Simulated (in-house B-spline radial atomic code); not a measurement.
# Bh²⁰⁺: excited configurations

How much energy does it take to promote electrons of Bh²⁰⁺ to other shells? Each configuration is solved by itself and compared with the reference.

Method: Dirac-Hartree-Fock, average of configuration, Fermi nucleus, basis-set limit. Code: in-house B-spline radial atomic code version 1.

### Step 1. What is computed

```
element       : bohrium (Z = 107)
charge        : +20
electrons     : 87
configuration : [Xe] 4f14 5d10 5f7 6s2
Hamiltonian   : Dirac-Coulomb
nucleus       : Fermi, rms radius 5.973 fm
```

The outer shells:

[Xe] 4f14 5d10 5f7 6s2
```
[Xe] core
4f [↑↓][↑↓][↑↓][↑↓][↑↓][↑↓][↑↓]
5d [↑↓][↑↓][↑↓][↑↓][↑↓]
5f [↑ ][↑ ][↑ ][↑ ][↑ ][↑ ][↑ ]
6s [↑↓]
```

The boxes draw the filling by Hund's rule, which heavy ions in jj coupling don't follow; these runs average over all states of the configuration.

The configuration is taken from the isoelectronic series, and need not be the lowest at this charge.

Input settings:

```ini
Z = 107
electrons = 87.0
configuration = [Xe] 4f14 5d10 5f7 6s2
hamiltonian = dirac
method = hf
spin_polarised = False
nucleus = fermi
rms_radius = 5.973322202599964
mass_number = 270
atomic_mass = 270.133366
speed_of_light = 137.035999084
```

From the earlier run of the reference: total energy -41632.802527 hartree. Levels, eight at most:

```tsv
orbital	occupation	energy (eV)	<r> (bohr)
5s1/2	2	-1086.42	0.4948
5p1/2	2	-983.39	0.5053
5p3/2	4	-821.29	0.5785
5d3/2	4	-666.48	0.6083
5d5/2	6	-641.49	0.6302
6s1/2	2	-482.43	0.9241
5f5/2	3	-461.35	0.6975
5f7/2	4	-456.10	0.7083
```

### Step 2. Run with [Xe] 4f13 5d10 5f7 6s2 10s1

The settings differ from step 1 so:

```diff
@@ -2,3 +2,3 @@
 electrons = 87.0
-configuration = [Xe] 4f14 5d10 5f7 6s2
+configuration = [Xe] 4f13 5d10 5f7 6s2 10s1
 hamiltonian = dirac
```

The program writes no log. Results of the run, from its result record (rounded, main fields):

```text
{
  "status": "converged",
  "iterations": 9,
  "energy [hartree]": {"total": -41589.8017471, "kinetic": 56600.8356296, "nuclear": -111037.128951, "coulomb": 13438.8868822, "exact_exchange": -592.39530828},
  "breit [hartree]": {"gaunt": 74.00342, "retardation": -7.595475, "frequency_dependence": -2.073582},
  "qed [hartree]": {"self_energy": 68.27013, "uehling": -22.21785, "wichmann_kroll": 1.363935},
  "recoil [hartree]": 0.04335307,
  "total_with_corrections [hartree]": -41478.0078296,
  "orbitals [hartree, bohr; first row names the columns]": [
    ["name", "occ", "eps", "<r>"],
    ["1s1/2", 2.0, -6275.3081, 0.010697],
    ["2s1/2", 2.0, -1270.6231, 0.043931],
    ["2p1/2", 2.0, -1232.6989, 0.034605],
    ["2p3/2", 4.0, -924.16096, 0.047078],
    ["3s1/2", 2.0, -353.6981, 0.11562],
    ["3p1/2", 2.0, -336.0059, 0.1075],
    ["3p3/2", 4.0, -261.57668, 0.12961],
    ["3d3/2", 4.0, -234.55271, 0.11091],
    ["3d5/2", 6.0, -221.2042, 0.11708],
    ["4s1/2", 2.0, -113.39022, 0.24778],
    ["4p1/2", 2.0, -104.93376, 0.24393],
    ["4p3/2", 4.0, -83.716038, 0.28352],
    ["4d3/2", 4.0, -70.619349, 0.2754],
    ["4d5/2", 6.0, -66.997749, 0.28634],
    ["5s1/2", 2.0, -41.327683, 0.49104],
    ["5p1/2", 2.0, -37.519184, 0.50096],
    ["5p3/2", 4.0, -31.420319, 0.5726],
    ["4f5/2", 5.5714, -49.938493, 0.2659],
    ["4f7/2", 7.4286, -48.902045, 0.27097],
    ["5d3/2", 4.0, -25.683104, 0.60001],
    ["5d5/2", 6.0, -24.732371, 0.62127],
    ["5f5/2", 3.0, -18.028754, 0.68102],
    ["5f7/2", 4.0, -17.822804, 0.6914],
    ["6s1/2", 2.0, -18.544679, 0.90992],
    ["10s1/2", 1.0, -3.8098934, 4.1542]
  ],
  "sum_r [bohr^k]": {"-1": 1038.287, "1": 32.09381, "2": 34.49642},
  "energy_minus_base [hartree]": 43.0007802,
  "energy_minus_base_with_corrections [hartree]": 43.004695
}
```

Wall time 2.6 s (1 thread, shared host).

energy_minus_base is the energy less that of the reference run.

### Step 3. [Xe] 4f14 5d9 5f7 6s2 10g1

The settings differ from step 2 so:

```diff
@@ -2,3 +2,3 @@
 electrons = 87.0
-configuration = [Xe] 4f13 5d10 5f7 6s2 10s1
+configuration = [Xe] 4f14 5d9 5f7 6s2 10g1
 hamiltonian = dirac
```

From the record:

```text
{
  "status": "converged",
  "iterations": 9,
  "energy [hartree]": {"total": -41611.3774965, "kinetic": 56616.182277, "nuclear": -111134.255413, "coulomb": 13501.6215491, "exact_exchange": -594.925910025},
  "breit [hartree]": {"gaunt": 73.98786, "retardation": -7.590606, "frequency_dependence": -2.072112},
  "qed [hartree]": {"self_energy": 68.25629, "uehling": -22.2147, "wichmann_kroll": 1.363746},
  "recoil [hartree]": 0.04333936,
  "total_with_corrections [hartree]": -41499.603679,
  "orbitals [hartree, bohr; first row names the columns]": [
    ["name", "occ", "eps", "<r>"],
    ["1s1/2", 2.0, -6274.3652, 0.010697],
    ["2s1/2", 2.0, -1269.5793, 0.043929],
    ["2p1/2", 2.0, -1231.6832, 0.034603],
    ["2p3/2", 4.0, -923.10443, 0.047074],
    ["3s1/2", 2.0, -352.51923, 0.11562],
    ["3p1/2", 2.0, -334.83851, 0.1075],
    ["3p3/2", 4.0, -260.41548, 0.12964],
    ["3d3/2", 4.0, -233.39961, 0.11094],
    ["3d5/2", 6.0, -220.04795, 0.11712],
    ["4s1/2", 2.0, -112.50642, 0.24829],
    ["4p1/2", 2.0, -104.05039, 0.24449],
    ["4p3/2", 4.0, -82.965192, 0.28438],
    ["4d3/2", 4.0, -69.863673, 0.27677],
    ["4d5/2", 6.0, -66.274003, 0.28787],
    ["5s1/2", 2.0, -41.009613, 0.49342],
    ["5p1/2", 2.0, -37.197742, 0.50365],
    ["5p3/2", 4.0, -31.184856, 0.57596],
    ["4f5/2", 6.0, -49.072503, 0.26779],
    ["4f7/2", 8.0, -48.048889, 0.27296],
    ["5d3/2", 3.6, -25.522763, 0.60412],
    ["5d5/2", 5.4, -24.592095, 0.62544],
    ["5f5/2", 3.0, -17.902789, 0.68839],
    ["5f7/2", 4.0, -17.702923, 0.69872],
    ["6s1/2", 2.0, -18.527325, 0.91395],
    ["10g7/2", 0.44444, -2.4392707, 5.964],
    ["10g9/2", 0.55556, -2.4371102, 5.9697]
  ],
  "sum_r [bohr^k]": {"-1": 1039.195, "1": 33.73123, "2": 55.42973},
  "energy_minus_base [hartree]": 21.4250308,
  "energy_minus_base_with_corrections [hartree]": 21.4088456
}
```

Wall time 5.1 s (1 thread, shared host).

### Step 4. Run with [Xe] 4f14 5d10 5f6 6s2 7s1

The settings differ from step 3 so:

```diff
@@ -2,3 +2,3 @@
 electrons = 87.0
-configuration = [Xe] 4f14 5d9 5f7 6s2 10g1
+configuration = [Xe] 4f14 5d10 5f6 6s2 7s1
 hamiltonian = dirac
```

From the record:

```text
{
  "status": "converged",
  "iterations": 9,
  "energy [hartree]": {"total": -41626.5539088, "kinetic": 56635.2938736, "nuclear": -111220.87978, "coulomb": 13555.5321316, "exact_exchange": -596.500133782},
  "breit [hartree]": {"gaunt": 74.02221, "retardation": -7.595653, "frequency_dependence": -2.072008},
  "qed [hartree]": {"self_energy": 68.26743, "uehling": -22.2182, "wichmann_kroll": 1.363939},
  "recoil [hartree]": 0.04335122,
  "total_with_corrections [hartree]": -41514.7428313,
  "orbitals [hartree, bohr; first row names the columns]": [
    ["name", "occ", "eps", "<r>"],
    ["1s1/2", 2.0, -6273.5855, 0.010697],
    ["2s1/2", 2.0, -1268.8448, 0.04393],
    ["2p1/2", 2.0, -1230.9337, 0.034604],
    ["2p3/2", 4.0, -922.37424, 0.047076],
    ["3s1/2", 2.0, -351.87221, 0.11563],
    ["3p1/2", 2.0, -334.18101, 0.10751],
    ["3p3/2", 4.0, -259.77089, 0.12965],
    ["3d3/2", 4.0, -232.74302, 0.11094],
    ["3d5/2", 6.0, -219.39609, 0.11712],
    ["4s1/2", 2.0, -111.89643, 0.24829],
    ["4p1/2", 2.0, -103.43726, 0.2445],
    ["4p3/2", 4.0, -82.354534, 0.28443],
    ["4d3/2", 4.0, -69.25696, 0.27651],
    ["4d5/2", 6.0, -65.668652, 0.28758],
    ["5s1/2", 2.0, -40.473688, 0.49384],
    ["5p1/2", 2.0, -36.671464, 0.50429],
    ["5p3/2", 4.0, -30.67947, 0.57677],
    ["4f5/2", 6.0, -48.454235, 0.26791],
    ["4f7/2", 8.0, -47.431156, 0.27308],
    ["5d3/2", 4.0, -24.958198, 0.60556],
    ["5d5/2", 6.0, -24.030175, 0.62709],
    ["5f5/2", 2.5714, -17.404589, 0.69063],
    ["5f7/2", 3.4286, -17.207291, 0.70108],
    ["6s1/2", 2.0, -18.071876, 0.91601],
    ["7s1/2", 1.0, -10.541484, 1.529]
  ],
  "sum_r [bohr^k]": {"-1": 1040.004, "1": 29.25385, "2": 17.72648},
  "energy_minus_base [hartree]": 6.24861854,
  "energy_minus_base_with_corrections [hartree]": 6.26969335
}
```

Wall time 1.5 s (1 thread, shared host).

### Step 5. Run with [Xe] 4f14 5d10 5f6 6s2 6d1

The settings differ from step 4 so:

```diff
@@ -2,3 +2,3 @@
 electrons = 87.0
-configuration = [Xe] 4f14 5d10 5f6 6s2 7s1
+configuration = [Xe] 4f14 5d10 5f6 6s2 6d1
 hamiltonian = dirac
```

From the record:

```text
{
  "status": "converged",
  "iterations": 9,
  "energy [hartree]": {"total": -41628.2669266, "kinetic": 56633.7025279, "nuclear": -111235.413982, "coulomb": 13570.0578613, "exact_exchange": -596.613334285},
  "breit [hartree]": {"gaunt": 74.01987, "retardation": -7.595732, "frequency_dependence": -2.072268},
  "qed [hartree]": {"self_energy": 68.25477, "uehling": -22.21366, "wichmann_kroll": 1.363685},
  "recoil [hartree]": 0.04335014,
  "total_with_corrections [hartree]": -41516.4669144,
  "orbitals [hartree, bohr; first row names the columns]": [
    ["name", "occ", "eps", "<r>"],
    ["1s1/2", 2.0, -6273.4093, 0.010697],
    ["2s1/2", 2.0, -1268.6523, 0.04393],
    ["2p1/2", 2.0, -1230.7462, 0.034604],
    ["2p3/2", 4.0, -922.18486, 0.047076],
    ["3s1/2", 2.0, -351.68649, 0.11563],
    ["3p1/2", 2.0, -333.99788, 0.10751],
    ["3p3/2", 4.0, -259.58998, 0.12965],
    ["3d3/2", 4.0, -232.56092, 0.11095],
    ["3d5/2", 6.0, -219.21469, 0.11713],
    ["4s1/2", 2.0, -111.71992, 0.24831],
    ["4p1/2", 2.0, -103.26531, 0.24451],
    ["4p3/2", 4.0, -82.183906, 0.28444],
    ["4d3/2", 4.0, -69.088559, 0.27652],
    ["4d5/2", 6.0, -65.500762, 0.28759],
    ["5s1/2", 2.0, -40.311294, 0.49403],
    ["5p1/2", 2.0, -36.517208, 0.50435],
    ["5p3/2", 4.0, -30.526984, 0.57687],
    ["4f5/2", 6.0, -48.283962, 0.26795],
    ["4f7/2", 8.0, -47.261155, 0.27312],
    ["5d3/2", 4.0, -24.810948, 0.60583],
    ["5d5/2", 6.0, -23.883843, 0.62744],
    ["5f5/2", 2.5714, -17.260878, 0.69197],
    ["5f7/2", 3.4286, -17.064041, 0.70247],
    ["6s1/2", 2.0, -17.943856, 0.91921],
    ["6d3/2", 0.4, -12.432409, 1.1769],
    ["6d5/2", 0.6, -12.143388, 1.2068]
  ],
  "sum_r [bohr^k]": {"-1": 1040.14, "1": 28.93909, "2": 16.76382},
  "energy_minus_base [hartree]": 4.53560067,
  "energy_minus_base_with_corrections [hartree]": 4.54561018
}
```

It took 1.5 s on 1 thread, shared host.

### Step 6. [Xe] 4f14 5d10 5f6 6s2 9g1

The settings differ from step 5 so:

```diff
@@ -2,3 +2,3 @@
 electrons = 87.0
-configuration = [Xe] 4f14 5d10 5f6 6s2 6d1
+configuration = [Xe] 4f14 5d10 5f6 6s2 9g1
 hamiltonian = dirac
```

From the record:

```text
{
  "status": "converged",
  "iterations": 9,
  "energy [hartree]": {"total": -41619.0540777, "kinetic": 56624.5824916, "nuclear": -111164.449045, "coulomb": 13517.1362186, "exact_exchange": -596.32374287},
  "breit [hartree]": {"gaunt": 74.01174, "retardation": -7.594311, "frequency_dependence": -2.072279},
  "qed [hartree]": {"self_energy": 68.25601, "uehling": -22.21417, "wichmann_kroll": 1.363714},
  "recoil [hartree]": 0.04333969,
  "total_with_corrections [hartree]": -41507.2600251,
  "orbitals [hartree, bohr; first row names the columns]": [
    ["name", "occ", "eps", "<r>"],
    ["1s1/2", 2.0, -6274.0775, 0.010697],
    ["2s1/2", 2.0, -1269.3172, 0.04393],
    ["2p1/2", 2.0, -1231.4124, 0.034604],
    ["2p3/2", 4.0, -922.84817, 0.047076],
    ["3s1/2", 2.0, -352.3297, 0.11563],
    ["3p1/2", 2.0, -334.64292, 0.10751],
    ["3p3/2", 4.0, -260.22978, 0.12965],
    ["3d3/2", 4.0, -233.20483, 0.11094],
    ["3d5/2", 6.0, -219.85703, 0.11712],
    ["4s1/2", 2.0, -112.33921, 0.24829],
    ["4p1/2", 2.0, -103.88447, 0.24449],
    ["4p3/2", 4.0, -82.798495, 0.2844],
    ["4d3/2", 4.0, -69.702832, 0.27648],
    ["4d5/2", 6.0, -66.113679, 0.28755],
    ["5s1/2", 2.0, -40.897544, 0.49384],
    ["5p1/2", 2.0, -37.100891, 0.50415],
    ["5p3/2", 4.0, -31.103411, 0.57647],
    ["4f5/2", 6.0, -48.90139, 0.26787],
    ["4f7/2", 8.0, -47.877945, 0.27304],
    ["5d3/2", 4.0, -25.38168, 0.60512],
    ["5d5/2", 6.0, -24.451905, 0.6266],
    ["5f5/2", 2.5714, -17.82246, 0.68948],
    ["5f7/2", 3.4286, -17.624296, 0.69987],
    ["6s1/2", 2.0, -18.449154, 0.91494],
    ["9g7/2", 0.44444, -3.0414948, 4.6822],
    ["9g9/2", 0.55556, -3.0384628, 4.6873]
  ],
  "sum_r [bohr^k]": {"-1": 1039.477, "1": 32.39342, "2": 39.99676},
  "energy_minus_base [hartree]": 13.7484496,
  "energy_minus_base_with_corrections [hartree]": 13.7524995
}
```

Wall time 1.8 s (1 thread, shared host).

### Step 7. All configurations in order

| net move | configuration | energy above the reference (eV) | with Breit, QED, recoil (eV) | largest <r> (bohr) |
| --- | --- | --- | --- | --- |
| 5f → 6d | [Xe] 4f14 5d10 5f6 6s2 6d1 | 123.42 | 123.69 | 1.21 |
| 5f → 7s | [Xe] 4f14 5d10 5f6 6s2 7s1 | 170.03 | 170.61 | 1.53 |
| 5f → 9g | [Xe] 4f14 5d10 5f6 6s2 9g1 | 374.11 | 374.22 | 4.69 |
| 5d → 10g | [Xe] 4f14 5d9 5f7 6s2 10g1 | 583.00 | 582.56 | 5.97 |
| 4f → 10s | [Xe] 4f13 5d10 5f7 6s2 10s1 | 1170.11 | 1170.22 | 4.15 |

Quantum defects of the promoted electron, δ = n − ζ/√(−2ε) with ζ = 21 and ε its orbital energy in hartree:

| promotion | δ |
| --- | --- |
| 5f → 7s | 2.426 |
| 5f → 9g | 0.483 |
| 5d → 10g | 0.490 |
| 4f → 10s | 2.392 |

**Reading.** At the bottom stands 5f → 6d (123.42 eV), at the top 4f → 10s (1170.11 eV). 2 of them lie more than 2 % above the ionisation threshold that Koopmans' theorem gives (456.10 eV), where such states can decay by emitting an electron. Two partly filled shells share a symmetry and can mix in the average, which may lower the energy, for: 4f → 10s. These are averages over configurations, without correlation, not spectroscopic levels.
